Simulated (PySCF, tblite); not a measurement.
# C₇H₁₂BP: geometry, infrared bands and NMR shifts

Aim: predict the infrared bands and NMR shifts of C₇H₁₂BP (`[BH3-][P+]1(C=C)C=CCC=C1`).

Programs: tblite 0.8.0 and PySCF 2.14.0, with density-fitted response routines of our own. Each step states its level of theory. These are calculated values for one molecule in the gas phase, unless marked as measured. Atoms are numbered from 0 throughout.

## (1) The molecule as given

21 atoms, charge 0, multiplicity 1; geometry from: force field or distance geometry start.

Bonds of the start (Å): B0–P1 1.88, P1–C2 1.79, C2–C3 1.31, P1–C4 1.82, C4–C5 1.34, C5–C6 1.47, C6–C7 1.48, C7–C8 1.33, C8–P1 1.81, B0–H9 1.20, B0–H10 1.21, B0–H11 1.18, C2–H12 1.08, C3–H13 1.10, C3–H14 1.07, C4–H15 1.08, C5–H16 1.10, C6–H17 1.12, C6–H18 1.12, C7–H19 1.10, C8–H20 1.06.

## (2) Optimising the geometry with GFN2-xTB

Job settings and geometry (Å):

```
{"job": {"kind": "relax", "xc": "GFN2-xTB", "basis": "xTB"}, "charge": 0, "multiplicity": 1}
B      0.897400     1.695600    -0.983000
P      0.659400     0.122200     0.023900
C      2.201800    -0.547700     0.641300
C      2.203400    -1.717000     1.241300
C     -0.416100     0.601300     1.415600
C     -1.724700     0.590900     1.120700
C     -2.281100     0.225100    -0.190300
C     -1.613200    -0.921800    -0.850600
C     -0.300400    -1.130400    -0.854000
H      1.620500     2.455600    -0.395700
H     -0.155300     2.273300    -1.095600
H      1.398400     1.470000    -2.028600
H      3.123700     0.005000     0.525700
H      3.183600    -2.078800     1.597300
H      1.293700    -2.271200     1.383100
H     -0.024600     0.877500     2.384600
H     -2.398600     0.884600     1.940800
H     -2.217600     1.055400    -0.932900
H     -3.385400     0.059500    -0.062800
H     -2.221100    -1.672500    -1.384600
H      0.147500    -1.959800    -1.342000
```

The run is started by

```console
> OMP_NUM_THREADS=1 python probes_run.py task.json out
```

The driver reads the jobs from task.json and runs them one after another.

Log:

```text
step      E/eV     max force
  0    -673.67008    1.842
  1    -673.85335    1.094
  2    -673.93786    0.776
  3    -674.02665    0.612
  4    -674.06516    0.465
  5    -674.08257    0.273
  6    -674.09360    0.225
  7    -674.10211    0.244
  8    -674.10899    0.276
  9    -674.11493    0.173
 10    -674.11942    0.182
 11    -674.12254    0.154
 12    -674.12519    0.146
 13    -674.12810    0.175
 14    -674.13138    0.150
 15    -674.13445    0.135
 16    -674.13695    0.119
 17    -674.13918    0.112
 18    -674.14174    0.135
 19    -674.14459    0.123
 20    -674.14703    0.106
 21    -674.14877    0.115
 22    -674.15022    0.124
 23    -674.15192    0.119
 24    -674.15399    0.127
 25    -674.15628    0.155
 26    -674.15860    0.166
 27    -674.16085    0.129
 28    -674.16285    0.095
 29    -674.16438    0.084
 30    -674.16555    0.103
 31    -674.16672    0.105
 32    -674.16819    0.108
 33    -674.16975    0.093
 34    -674.17089    0.093
 35    -674.17159    0.085
 36    -674.17218    0.068
 37    -674.17279    0.064
 38    -674.17330    0.055
 39    -674.17361    0.049
 40    -674.17381    0.051
 41    -674.17405    0.047
 42    -674.17436    0.056
 43    -674.17472    0.054
 44    -674.17510    0.051
 45    -674.17554    0.061
 46    -674.17609    0.074
 47    -674.17671    0.071
 48    -674.17725    0.052
 49    -674.17769    0.056
 50    -674.17821    0.062
 51    -674.17906    0.087
 52    -674.18036    0.114
 53    -674.18182    0.093
 54    -674.18298    0.066
 55    -674.18384    0.058
 56    -674.18452    0.059
 57    -674.18508    0.052
 58    -674.18542    0.044
 59    -674.18557    0.033
 60    -674.18569    0.028
 61    -674.18582    0.023
 62    -674.18594    0.022
 63    -674.18605    0.027
 64    -674.18614    0.022
 65    -674.18623    0.023
 66    -674.18634    0.020
 67    -674.18642    0.020
 68    -674.18649    0.022
 69    -674.18656    0.024
 70    -674.18665    0.024
 71    -674.18675    0.026
 72    -674.18684    0.021
 73    -674.18690    0.020
 74    -674.18696    0.023
 75    -674.18703    0.027
 76    -674.18713    0.036
 77    -674.18725    0.031
 78    -674.18737    0.022
 79    -674.18748    0.021
 80    -674.18762    0.039
 81    -674.18786    0.062
 82    -674.18824    0.073
 83    -674.18873    0.072
 84    -674.18923    0.052
 85    -674.18962    0.042
 86    -674.18986    0.039
 87    -674.19011    0.053
 88    -674.19045    0.051
 89    -674.19099    0.035
 90    -674.19122    0.037
 91    -674.19137    0.037
 92    -674.19153    0.021
 93    -674.19164    0.018
 94    -674.19171    0.018
 95    -674.19177    0.017
 96    -674.19183    0.022
 97    -674.19188    0.021
 98    -674.19193    0.018
 99    -674.19199    0.015
100    -674.19206    0.018
101    -674.19217    0.022
102    -674.19229    0.033
103    -674.19230    0.032
104    -674.19246    0.027
105    -674.19256    0.027
106    -674.19279    0.027
107    -674.19294    0.027
108    -674.19323    0.045
109    -674.19345    0.048
110    -674.19382    0.041
111    -674.19412    0.052
112    -674.19458    0.040
113    -674.19469    0.058
114    -674.19496    0.024
115    -674.19510    0.038
116    -674.19536    0.031
117    -674.19550    0.033
118    -674.19564    0.024
119    -674.19573    0.019
120    -674.19581    0.019
121    -674.19588    0.020
122    -674.19595    0.015
123    -674.19600    0.017
124    -674.19603    0.014
125    -674.19608    0.014
126    -674.19616    0.024
127    -674.19630    0.032
128    -674.19649    0.038
129    -674.19669    0.040
130    -674.19687    0.038
131    -674.19702    0.029
132    -674.19716    0.022
133    -674.19726    0.019
134    -674.19732    0.015
135    -674.19736    0.015
136    -674.19740    0.013
137    -674.19744    0.010
```

Relaxation path: (not every step is listed)

| step | energy from step 0 (eV) | largest force (eV/Å) |
| --- | --- | --- |
| 0 | 0.0000 | 1.8419 |
| 1 | -0.1833 | 1.0935 |
| 2 | -0.2678 | 0.7764 |
| 3 | -0.3566 | 0.6119 |
| 4 | -0.3951 | 0.4648 |
| 5 | -0.4125 | 0.2727 |
| 6 | -0.4235 | 0.2250 |
| 7 | -0.4320 | 0.2440 |
| 8 | -0.4389 | 0.2763 |
| 20 | -0.4769 | 0.1065 |
| 32 | -0.4981 | 0.1078 |
| 44 | -0.5050 | 0.0507 |
| 56 | -0.5144 | 0.0590 |
| 68 | -0.5164 | 0.0221 |
| 80 | -0.5175 | 0.0390 |
| 92 | -0.5214 | 0.0206 |
| 104 | -0.5224 | 0.0265 |
| 116 | -0.5253 | 0.0310 |
| 128 | -0.5264 | 0.0376 |
| 132 | -0.5271 | 0.0224 |
| 133 | -0.5272 | 0.0194 |
| 134 | -0.5272 | 0.0145 |
| 135 | -0.5273 | 0.0147 |
| 136 | -0.5273 | 0.0125 |
| 137 | -0.5274 | 0.0100 |

Distances of close pairs at the start and the end, largest changes first:

| bond | before (Å) | after (Å) | change (Å) |
| --- | --- | --- | --- |
| B0–P1 | 1.883 | 1.928 | +0.045 |
| C6–H18 | 1.124 | 1.095 | -0.029 |
| C5–C6 | 1.470 | 1.497 | +0.026 |
| C3–H13 | 1.104 | 1.079 | -0.025 |
| P1–C2 | 1.791 | 1.814 | +0.023 |
| C8–H20 | 1.061 | 1.083 | +0.022 |
| P1–C4 | 1.823 | 1.802 | -0.021 |
| C7–H19 | 1.104 | 1.084 | -0.020 |

The end geometry stands in the next job.

## (3) Vibrational analysis with GFN2-xTB

Job settings and geometry (Å):

```
{"job": {"kind": "ir", "xc": "GFN2-xTB", "basis": "xTB"}, "charge": 0, "multiplicity": 1}
B      1.330334     1.813025    -1.170651
P      0.663576     0.386086    -0.059112
C      1.970832    -0.491407     0.841771
C      2.059651    -1.803807     0.983039
C     -0.463102     0.846085     1.270413
C     -1.768085     0.617333     1.214463
C     -2.483416    -0.074369     0.096596
C     -1.631995    -0.967118    -0.750366
C     -0.310932    -0.901032    -0.853499
H      1.933502     2.508399    -0.411202
H      0.363106     2.330186    -1.634934
H      2.022741     1.269474    -1.975110
H      2.734425     0.168608     1.237643
H      2.884894    -2.266681     1.501573
H      1.311088    -2.470611     0.586586
H     -0.018340     1.364840     2.110156
H     -2.406925     0.945516     2.025940
H     -2.938351     0.687571    -0.550099
H     -3.312520    -0.658769     0.509251
H     -2.181620    -1.716163    -1.308978
H      0.232219    -1.570223    -1.509248
```

Log:

```text
mode    cm-1     km/mol
  1      28.3      4.28
  2      39.2      1.19
  3     111.2      3.70
  4     120.4      3.20
  5     152.0      0.22
  6     164.8      0.07
  7     168.2      0.64
  8     317.6      0.62
  9     345.3      1.98
 10     353.7      0.77
 11     411.4      5.21
 12     486.1      2.12
 13     523.1      2.54
 14     549.6      6.66
 15     678.8     30.57
 16     697.7     67.31
 17     703.6     11.86
 18     714.9     23.05
 19     742.5      2.96
 20     782.8     16.04
 21     807.2     13.45
 22     813.7     17.80
 23     900.3     12.74
 24     901.9      3.17
 25     907.8      0.54
 26     916.2      0.68
 27     957.0     12.65
 28     993.5      9.02
 29    1009.0     14.05
 30    1040.2      4.09
 31    1075.7    248.01
 32    1144.4      2.53
 33    1171.0      1.17
 34    1173.6      0.11
 35    1200.8     39.19
 36    1204.5     33.50
 37    1230.3      8.64
 38    1296.7      0.65
 39    1323.7      3.32
 40    1341.4      1.88
 41    1393.9      0.76
 42    1438.5     13.22
 43    1653.5      1.01
 44    1662.2      4.54
 45    1687.3     27.57
 46    2417.3    183.51
 47    2429.5    179.92
 48    2444.2    146.01
 49    2893.2     14.36
 50    2949.9     35.50
 51    3023.0     18.33
 52    3024.7      4.69
 53    3028.3     22.07
 54    3038.0     39.26
 55    3041.8     48.93
 56    3082.1     19.70
 57    3109.1     27.15
```

The strongest bands and the atoms that carry them (share of the mass-weighted mode):

| cm⁻¹ | km/mol | atoms |
| --- | --- | --- |
| 698 | 67.3 | P1 27 %, C2 15 % |
| 1076 | 248.0 | H11 28 %, H9 28 %, H10 28 %, B0 16 % |
| 1201 | 39.2 | H9 51 %, H11 21 %, H10 20 % |
| 2417 | 183.5 | H9 83 % |
| 2430 | 179.9 | H11 81 % |
| 2444 | 146.0 | H10 88 % |
| 3038 | 39.3 | H20 48 %, H19 43 % |
| 3042 | 48.9 | H15 49 %, H16 43 % |

## (4) Shielding tensors: PBE0/pcSseg-1

Same as in step 3 but for these lines:

```diff
@@ -1,2 +1,2 @@
-{"job": {"kind": "ir", "xc": "GFN2-xTB", "basis": "xTB"}, "charge": 0, "multiplicity": 1}
+{"job": {"kind": "nmr", "xc": "PBE0", "basis": "pcSseg-1"}, "charge": 0, "multiplicity": 1}
 B      1.330334     1.813025    -1.170651
```

Method: GIAO PBE0/pcSseg-1 NMR shielding, non-relativistic, gas phase.

Log:

```text
coarse grid: 17752 points
cycle   1  E = -639.4104175396  dE =  1.244e+00  |g| = 5.077e-01  |ddm| = 4.230e+00
cycle   2  E = -639.4259567746  dE = -1.554e-02  |g| = 4.657e-01  |ddm| = 1.192e+00
cycle   3  E = -639.4900396513  dE = -6.408e-02  |g| = 5.118e-02  |ddm| = 5.526e-01
cycle   4  E = -639.4902150284  dE = -1.754e-04  |g| = 4.382e-02  |ddm| = 7.714e-02
cycle   5  E = -639.4907140039  dE = -4.990e-04  |g| = 5.847e-03  |ddm| = 4.302e-02
cycle   6  E = -639.4907208937  dE = -6.890e-06  |g| = 3.287e-03  |ddm| = 1.027e-02
cycle   7  E = -639.4907237019  dE = -2.808e-06  |g| = 5.869e-04  |ddm| = 3.391e-03
final grid: 166056 points
cycle   8  E = -639.5469776107  dE = -4.721e-05  |g| = 9.083e-03  |ddm| = 3.777e-02
cycle   9  E = -639.5469764533  dE =  1.157e-06  |g| = 9.518e-03  |ddm| = 1.657e-02
cycle  10  E = -639.5469996031  dE = -2.315e-05  |g| = 1.107e-03  |ddm| = 8.935e-03
cycle  11  E = -639.5469999130  dE = -3.099e-07  |g| = 3.564e-04  |ddm| = 1.367e-03
cycle  12  E = -639.5469999436  dE = -3.057e-08  |g| = 1.249e-04  |ddm| = 4.179e-04
cycle  13  E = -639.5469999476  dE = -4.016e-09  |g| = 3.000e-05  |ddm| = 1.542e-04
cycle  14  E = -639.5469999478  dE = -1.842e-10  |g| = 1.476e-05  |ddm| = 4.472e-05
converged SCF energy = -639.5469999478

GIAO shielding tensors (ppm)
atom      isotropic    diamagn.    paramagn.     s11        s22        s33       span
  0 B      146.990     188.679     -41.689    139.964    144.776    156.230     16.266
  1 P      350.744     968.207    -617.463    277.709    306.293    468.230    190.521
  2 C       43.682     264.287    -220.604    -68.595     44.322    155.321    223.916
  3 C       49.026     254.457    -205.431    -69.091     45.120    171.049    240.140
  4 C       56.233     265.386    -209.153    -53.587     61.703    160.583    214.170
  5 C       43.255     254.581    -211.326    -71.023     36.333    164.455    235.478
  6 C      153.077     252.054     -98.977    128.975    164.092    166.165     37.190
  7 C       36.494     255.140    -218.646    -82.968     28.193    164.258    247.225
  8 C       61.741     265.978    -204.237    -45.365     65.720    164.868    210.233
  9 H       30.785      29.594       1.191     27.645     29.250     35.459      7.814
 10 H       31.033      29.278       1.755     27.251     30.232     35.617      8.367
 11 H       30.826      29.279       1.547     27.679     29.353     35.445      7.766
 12 H       25.085      31.529      -6.444     23.232     23.796     28.226      4.993
 13 H       25.310      27.873      -2.563     22.730     24.434     28.764      6.034
 14 H       25.783      32.863      -7.080     22.087     24.074     31.188      9.101
 15 H       25.391      32.472      -7.081     23.411     25.113     27.649      4.238
 16 H       24.996      30.244      -5.247     22.351     25.077     27.561      5.210
 17 H       28.612      29.151      -0.539     25.280     25.825     34.731      9.450
 18 H       28.642      29.137      -0.496     24.067     27.462     34.396     10.329
 19 H       24.661      30.945      -6.284     22.291     24.318     27.375      5.084
 20 H       25.381      33.659      -8.278     23.822     25.260     27.062      3.240
```

It took 2.6 min on 1 thread, shared host.

The references, computed at this level on geometries of the same kind, shield at (ppm): 1H TMS 31.72, 13C TMS 186.9, 31P H3PO4 318.4, 11B BF3·OEt2 100.1. Their shielding less the atom's gives the shift. The references are single molecules in the gas phase. Atoms listed in one row are averaged.

| atoms | environment | σ (ppm) | δ (ppm) | δ scaled to CDCl3 |
| --- | --- | --- | --- | --- |
| C5, C7 | alkene CH | 39.9 | 147.1 | 141.6 |
| C2 | alkene CH | 43.7 | 143.2 | 137.9 |
| C3 | terminal =CH2 carbon | 49.0 | 137.9 | 132.7 |
| C4, C8 | alkene CH | 59.0 | 127.9 | 123.0 |
| C6 | allylic sp3 CH2 | 153.1 | 33.8 | 31.1 |
| H16, H19 | hydrogen on an alkene CH | 24.83 | 6.89 | 6.60 |
| H12 | hydrogen on an alkene CH | 25.08 | 6.63 | 6.36 |
| H13 | hydrogen on a terminal =CH2 carbon | 25.31 | 6.41 | 6.15 |
| H15, H20 | hydrogen on an alkene CH | 25.39 | 6.33 | 6.07 |
| H14 | hydrogen on a terminal =CH2 carbon | 25.78 | 5.93 | 5.70 |
| H17 | hydrogen on an allylic sp3 CH2 | 28.61 | 3.11 | 3.03 |
| H18 | hydrogen on an allylic sp3 CH2 | 28.64 | 3.08 | 3.00 |
| H9, H10, H11 | hydrogen on a boron bonded to P | 30.88 | 0.84 | – |
| B0 | boron bonded to P, 3 H | 147.0 | -46.9 | – |
| P1 | phosphorus bonded to 3 C, B, in a 6-membered ring | 350.7 | -32.4 | – |

The scaled column applies a straight-line fit of computed shieldings to shifts measured in CDCl3 (root-mean-square error 0.16 ppm for H, 1.9 ppm for C).

Charges from the same density, by scheme (e):

| atoms | Mulliken | IAO | Hirshfeld | ESP fit |
| --- | --- | --- | --- | --- |
| B0 | -0.10 | -0.67 | -0.17 | -0.36 |
| P1 | 0.61 | 1.07 | 0.37 | 0.75 |
| C2 | -0.41 | -0.36 | -0.08 | -0.27 |
| C3 | -0.10 | -0.27 | -0.08 | -0.30 |
| C4, C8 | -0.35 | -0.38 | -0.09 | -0.48 |
| C5, C7 | -0.11 | -0.11 | -0.02 | 0.04 |
| C6 | -0.18 | -0.28 | -0.06 | -0.12 |

Mayer bond orders: B0–P1 0.85, P1–C2 0.92, C2–C3 1.97, P1–C4 0.91, C4–C5 1.93, C5–C6 1.06, C6–C7 1.07, C7–C8 1.92, C8–P1 0.92.

Ring of atoms P1, C4, C5, C6, C7, C8: NICS(0) -0.2, NICS(1) -2.0, NICS(1)zz 0.5 ppm.

Orbitals, density, ELF and potential are computed afterwards from the orbital file.

Frontier orbitals at PBE0/pcSseg-1, with the share of their density that lies nearest to each atom:

| orbital | energy (eV) | lies on |
| --- | --- | --- |
| HOMO | -7.44 | P1 15 %; B0 13 %; C4, C5 about 11 % each |
| LUMO | -0.90 | C2, C3 about 21 % each; C4, C5 about 10 % each; H13, H14 about 6 % each |

ELF in a plane through or near 6 of the atoms.

Ten even steps from ' ' (0.00) to '@' (1.00):
```
                                                        
                                                        
                ..::..                                  
              **@@@@%%--......                          
            --@@@@@@@@##::::--..                        
            --@@@@@@@@%%--::..                          
              ++%%@@%%++--..                            
                  ..++%%%%**--..      ..++##++          
                  ..++..--::**--....::++%%@@##..        
          ..++**++**%%..++..++::  ==##==++**--          
          ..++##++==@@%%::----    ==**----##**--        
            ::++++::++++::::..    ::==++@@@@@@@@--      
            ::++**##**..    ....    ..--@@@@@@@@::      
        ::##@@%%..++####::    ....      ::####::        
        **@@@@@@####@@@@**                              
        ::%%@@%%----##%%==                              
          ::==::    ..::                                
                                                        
                                                        
                                                        
```
The map spans 11.7 Å across and 10.7 Å up, centred on the molecule. Atoms in the plane (x, y in Å): P1 (-0.6, 0.4), C2 (-2.0, -0.6), C3 (-2.2, -1.9), C6 (2.5, -0.2), H9 (-1.8, 2.6), H18 (3.3, -0.9).

On the surface of density 0.002 e/bohr³ the electrostatic potential runs from -1.56 to 1.16 V.

## (5) What came out

| quantity | value |
| --- | --- |
| strongest single infrared mode (GFN2-xTB) | 1076 cm⁻¹, 248 km/mol |
| zero-point energy (GFN2-xTB) | 102.7 kcal/mol |
| 13C shifts against TMS (PBE0/pcSseg-1) | 147.1, 143.2, 137.9, 127.9, 33.8 ppm |
| 1H shifts against TMS (PBE0/pcSseg-1) | 6.89, 6.63, 6.41, 6.33, 5.93, 3.11, 3.08, 0.84 ppm |
| 11B shifts against BF3·OEt2 (PBE0/pcSseg-1) | -46.9 ppm |
| 31P shifts against H3PO4 (PBE0/pcSseg-1) | -32.4 ppm |
| surface potential, least and greatest | -1.56 V and 1.16 V |

The optimisation took 137 steps and gained 0.527 eV; among the bonded pairs, B0–P1 changed most, from 1.883 to 1.928 Å. All 57 modes are real, so the xTB geometry is a minimum. The strongest single mode, at 1076 cm⁻¹, moves mainly H11, H9 and H10. Unscaled tight-binding wavenumbers are off by several per cent, some by more. Its intensities can rank the bands wrongly. At PBE0/pcSseg-1, counted by nearest atom on the grid, the HOMO lies on P1 15 %; B0 13 %, the LUMO on C2, C3 about 21 % each; C4, C5 about 10 % each.
